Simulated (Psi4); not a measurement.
**doublet GaH2I−: levels of theory compared**

We compute a comparison of 3 runs (UHF/3-21G, UHSE06/def2-SVPD, UTPSSh/def2-SVPD) of doublet GaH2I−. 

The calculation is run with Psi4 1.11.

5 further runs of the same task are left out: 4 that didn't finish, 1 set aside as unsound or not needed.

## (1) Starting point

GaH2I− has 4 atoms, charge -1, and is taken as a doublet. As SMILES of the parent species, `[GaH2][I]`. The shape is that of a PBE0-D4/def2-TZVP optimisation. That shape belongs to the parent species and isn't relaxed for this state.

Bond lengths: Ga1–I2 2.491 Å, Ga1–H3 1.558 Å, Ga1–H4 1.558 Å. Angles: I2–Ga1–H3 115.9°, I2–Ga1–H4 115.9°, H3–Ga1–H4 128.2°.

## (2) Energy and forces at UHF/3-21G (run 1)

File job.json:

```json
{
 "schema_name": "qcschema_input",
 "schema_version": 1,
 "molecule": {
  "schema_name": "qcschema_molecule",
  "schema_version": 2,
  "symbols": ["Ga", "I", "H", "H"],
  "geometry": [-0.45693578, 0.05971535, -0.21864131, 3.80382972, -0.71790695, 1.62516447, -2.63824664, -1.61590481, 0.83185744, -0.6037675, 2.16014593, -2.27693101],
  "molecular_charge": -1,
  "molecular_multiplicity": 2,
  "fix_symmetry": "c1",
  "fix_com": true,
  "fix_orientation": true
 },
 "driver": "gradient",
 "model": {
  "method": "hf",
  "basis": "3-21G"
 },
 "keywords": {
  "reference": "uhf",
  "puream": true,
  "e_convergence": 1e-09,
  "d_convergence": 1e-08,
  "scf_type": "pk",
  "maxiter": 200
 }
}
```

The run is started by

```bash
$ psi4 --qcschema job.json -n 1 --memory 1600MB
```

stdout:

```text
[...]
  Running in c1 symmetry.
[...]
  Nuclear repulsion =  386.456547891558159
[...]
  Multiplicity = 2
[...]
  Nalpha       = 44
  Nbeta        = 43
[...]
    Number of basis functions: 57
[...]
   @UHF iter   1: -8801.68262420119027   -5.04172e+00   1.37444e-02 DIIS/ADIIS
[...]
   @UHF iter  12: -8802.31391646961492   -1.27329e-11   8.12702e-09 DIIS
[...]
   @S^2 Observed:                7.643919510E-01
[...]
  @UHF Final Energy: -8802.31391646961492
   => Energetics <=
    Nuclear Repulsion Energy =            386.4565478915581593
    One-Electron Energy =              -12942.7685309890694043
    Two-Electron Energy =                3753.9980666278966055
    Total Energy =                      -8802.3139164696149237
  UHF NO Occupations:
  HONO-2 :   42  A 1.9987884
  HONO-1 :   43  A 1.9945360
[...]
 Multipole Moments:
 ------------------------------------------------------------------------------------
     Multipole            Electronic (a.u.)      Nuclear  (a.u.)        Total (a.u.)
 ------------------------------------------------------------------------------------
 L = 1.  Multiply by 2.5417464519 to convert [e a0] to [Debye]
 Dipole X            :       -185.2222852          184.1959518           -1.0263334
 Dipole Y            :         35.8645169          -35.6536514            0.2108655
 Dipole Z            :        -78.3340536           77.9107627           -0.4232909
 Magnitude           :                                                    1.1300441
[...]
  -Total Gradient:
     Atom            X                  Y                   Z
    ------   -----------------  -----------------  -----------------
       1        0.040740842966    -0.007450375936     0.017632623627
       2       -0.045200203742     0.008250678131    -0.019558818031
       3        0.004433958150     0.003686102875    -0.002400392367
       4        0.000025402642    -0.004486404637     0.004326586812
[...]
```

The result, in JSON:

```text
{
 "driver": "gradient",
 "model": {
  "method": "hf",
  "basis": "3-21G"
 },
 "success": true,
 "return_result": [0.04074084296645884, -0.007450375936441388, 0.017632623626826757, -0.04520020374204282, 0.008250678131310757, -0.01955881803052969, 0.0044339581503966136, 0.0036861028746422025, -0.0024003923674615346, 2.5402642053777222e-05, -0.004486404637382188, 0.004326586812409786],
 "properties": {
  "calcinfo_nbasis": 57,
  "calcinfo_nmo": 57,
  "calcinfo_nalpha": 44,
  "calcinfo_nbeta": 43,
  "calcinfo_natom": 4,
  "nuclear_repulsion_energy": 386.45654789155816,
  "return_energy": -8802.313916469615,
  "return_gradient": [0.04074084296645884, -0.007450375936441388, 0.017632623626826757, -0.04520020374204282, 0.008250678131310757, -0.01955881803052969, 0.0044339581503966136, 0.0036861028746422025, -0.0024003923674615346, 2.5402642053777222e-05, -0.004486404637382188, 0.004326586812409786],
  "scf_one_electron_energy": -12942.76853098907,
  "scf_two_electron_energy": 3753.9980666278966,
  "scf_dipole_moment": [-1.0263333714996463, 0.21086548054101684, -0.4232908820108179],
  "scf_total_energy": -8802.313916469615,
  "scf_total_gradient": [0.04074084296645884, -0.007450375936441388, 0.017632623626826757, -0.04520020374204282, 0.008250678131310757, -0.01955881803052969, 0.0044339581503966136, 0.0036861028746422025, -0.0024003923674615346, 2.5402642053777222e-05, -0.004486404637382188, 0.004326586812409786],
  "scf_iterations": 12
 }
}
```

Wall time 3.3 s (1 thread of Intel Xeon Platinum 8375C at 2.90GHz (Ice Lake), shared host); peak memory 0.21 GiB.

## (3) Energy and forces at UHSE06/def2-SVPD (core potential) (run 2)

File job.in:

```
memory 1.6 GB

molecule {
  -1 2
  Ga
  I 1 2.490983
  H 1 1.558098 2 115.9003
  H 1 1.558148 3 128.20073 2 179.993
  symmetry c1
  no_reorient
  no_com
}

set {
  basis def2-SVPD
  reference uks
  puream true
  e_convergence 1e-09
  d_convergence 1e-08
  scf_type pk
  dft_radial_points 99
  dft_spherical_points 590
  maxiter 200
}

result, w = gradient('hse06', return_wfn=True)
oeprop(w, 'QUADRUPOLE', 'MULLIKEN_CHARGES', 'MAYER_INDICES', title='HSE06')
print_variables()
```

The run is started by

```bash
$ psi4 job.in job.out -n 1
```

job.out:

```text
[...]
    !!!  WARNING: ECP capability is in beta. Please check occupations closely.  !!!
[...]
  Running in c1 symmetry.
[...]
  Nuclear repulsion =  193.514849846131654
[...]
  Multiplicity = 2
[...]
  Nalpha       = 30
  Nbeta        = 29
[...]
    Number of basis functions: 89
[...]
   @UKS iter   1: -2220.84359157501376   -2.82087e+00   3.01972e-02 ADIIS/DIIS
[...]
   @UKS iter  15: -2223.31378662730685    5.62522e-10   6.47233e-09 DIIS
[...]
   @S^2 Observed:                7.541750848E-01
[...]
  @UKS Final Energy: -2223.31378662730685
   => Energetics <=
    Nuclear Repulsion Energy =            193.5148498461316535
    One-Electron Energy =               -3600.5061242258257153
    Two-Electron Energy =                1258.6776454903485956
    DFT Exchange-Correlation Energy =     -75.0001577379618425
    Empirical Dispersion Energy =           0.0000000000000000
    VV10 Nonlocal Energy =                  0.0000000000000000
    Total Energy =                      -2223.3137866273073087
[...]
  -Total Gradient:
     Atom            X                  Y                   Z
    ------   -----------------  -----------------  -----------------
       1       -0.000007288779     0.000012431183     0.024455729626
       2        0.000001458640    -0.000000251605    -0.024051036835
       3        0.000002717757    -0.002843120604    -0.000190389700
       4        0.000003019994     0.002830798445    -0.000196112984
[...]
 Multipole Moments:
 ------------------------------------------------------------------------------------
     Multipole            Electronic (a.u.)      Nuclear  (a.u.)        Total (a.u.)
 ------------------------------------------------------------------------------------
 L = 1.  Multiply by 2.5417464519 to convert [e a0] to [Debye]
 Dipole X            :          0.0001101           -0.0001992           -0.0000891
 Dipole Y            :          0.0001230           -0.0000809            0.0000421
 Dipole Z            :         60.8084309          -59.2552848            1.5531461
 Magnitude           :                                                    1.5531461
 L = 2.  Multiply by 1.3450342976 to convert [e a0^2] to [Debye ang]
 Quadrupole XX       :        -41.2807864            0.0000001          -41.2807864
 Quadrupole XY       :         -0.0007001            0.0007488            0.0000487
[...]
```

Wall time 50 s (1 thread of Intel Xeon Platinum 8375C at 2.90GHz (Ice Lake), shared host); peak memory 0.89 GiB.

## (4) A single-point energy at UTPSSh/def2-SVPD (core potential) (run 3)

File job.py:

```python
import psi4

psi4.set_memory('1600 MB')
psi4.set_num_threads(1)
psi4.set_output_file('run.log', False)

m = psi4.geometry("""
-1 2
Ga    -0.241800     0.031600    -0.115700
I      2.012900    -0.379900     0.860000
H     -1.396100    -0.855100     0.440200
H     -0.319500     1.143100    -1.204900
symmetry c1
no_reorient
no_com
""")

options = {'reference': 'uks', 'puream': True, 'e_convergence': 1e-09, 'd_convergence': 1e-08, 'scf_type': 'pk', 'dft_radial_points': 99, 'dft_spherical_points': 590, 'maxiter': 200}
psi4.set_options(options)

E, wfn = psi4.energy("tpssh/def2-SVPD", molecule=m, return_wfn=True)
psi4.oeprop(wfn, "WIBERG_LOWDIN_INDICES", "LOWDIN_CHARGES", "MULLIKEN_CHARGES")
print(f'tpssh/def2-SVPD energy: {E:.10f} Eh')
```

The run is started by

```bash
$ python job.py
```

run.log:

```text
[...]
    !!!  WARNING: ECP capability is in beta. Please check occupations closely.  !!!
[...]
  Running in c1 symmetry.
[...]
  Nuclear repulsion =  193.514865628675494
[...]
  Multiplicity = 2
[...]
  Nalpha       = 30
  Nbeta        = 29
[...]
    Number of basis functions: 89
[...]
   @UKS iter   1: -2220.91010361313238   -2.70889e+00   3.07175e-02 DIIS/ADIIS
[...]
   @UKS iter  15: -2223.45453667006723   -1.18234e-11   6.46311e-09 DIIS
[...]
   @S^2 Observed:                7.544948799E-01
[...]
  @UKS Final Energy: -2223.45453667006723
   => Energetics <=
    Nuclear Repulsion Energy =            193.5148656286754942
    One-Electron Energy =               -3600.1326638802938760
    Two-Electron Energy =                1271.7025394054742264
    DFT Exchange-Correlation Energy =     -88.5392778239232570
    Empirical Dispersion Energy =           0.0000000000000000
    VV10 Nonlocal Energy =                  0.0000000000000000
    Total Energy =                      -2223.4545366700672275
[...]
 Multipole Moments:
 ------------------------------------------------------------------------------------
     Multipole            Electronic (a.u.)      Nuclear  (a.u.)        Total (a.u.)
 ------------------------------------------------------------------------------------
 L = 1.  Multiply by 2.5417464519 to convert [e a0] to [Debye]
 Dipole X            :        -78.5486163           77.6887197           -0.8598966
 Dipole Y            :         15.7327804          -15.5522570            0.1805234
 Dipole Z            :        -32.7574045           32.4061574           -0.3512470
 Magnitude           :                                                    0.9462480
[...]
  Mulliken Charges: (a.u.)
   Center  Symbol    Alpha    Beta     Spin     Total
       1    GA    16.24414 15.22795  1.01620 -0.47209
       2     I    12.80923 12.74483  0.06440 -0.55405
       3     H     0.47331  0.51361 -0.04030  0.01308
       4     H     0.47332  0.51362 -0.04030  0.01306
   Total alpha = 30.00000, Total beta = 29.00000, Total charge = -1.00000
  Lowdin Charges: (a.u.)
   Center  Symbol    Alpha    Beta     Spin     Total
       1    GA    16.00958 15.33336  0.67622 -0.34294
       2     I    12.68321 12.51423  0.16898 -0.19744
[...]
```

On the terminal:

```text
tpssh/def2-SVPD energy: -2223.4545366701 Eh
```

Run time: 48 s. Hardware: 1 thread of Intel Xeon Platinum 8375C at 2.90GHz (Ice Lake), shared host; peak memory 0.93 GiB.

## (5) Overview of the runs

| run | level | core potential | integration grid | energy (Eh) | HOMO energy (eV) | LUMO energy (eV) | ⟨S²⟩ | wall time |
| --- | --- | --- | --- | --- | --- | --- | --- | --- |
| 1 | UHF/3-21G | none | – | -8802.313916 | -0.18 | 6.92 | 0.764 | 3.3 s |
| 2 | UHSE06/def2-SVPD (core potential) | def2 | 99 radial × 590 angular | -2223.313787 | 1.67 | 3.16 | 0.754 | 50 s |
| 3 | UTPSSh/def2-SVPD (core potential) | def2 | 99 radial × 590 angular | -2223.454537 | 1.70 | 3.27 | 0.754 | 48 s |

## (6) Summary of results

| quantity | value |
| --- | --- |
| run 3: total energy | -2223.45454 Eh |
| run 3: HOMO energy (highest over α and β) | 1.70 eV |
| run 3: LUMO energy (lowest over α and β) | 3.27 eV |
| run 3: ⟨S²⟩ | 0.754 |

Totals of different functionals can't be ranked against each other. Some runs of one species differ in core potentials or relativity; totals across that change don't compare. In runs 2, 3 the HOMO lies above zero, so the outermost electron may be held by the basis alone. In run 1 relativity is left out where basis or elements ask for it. All runs together took 1.7 min, the longest 50 s.
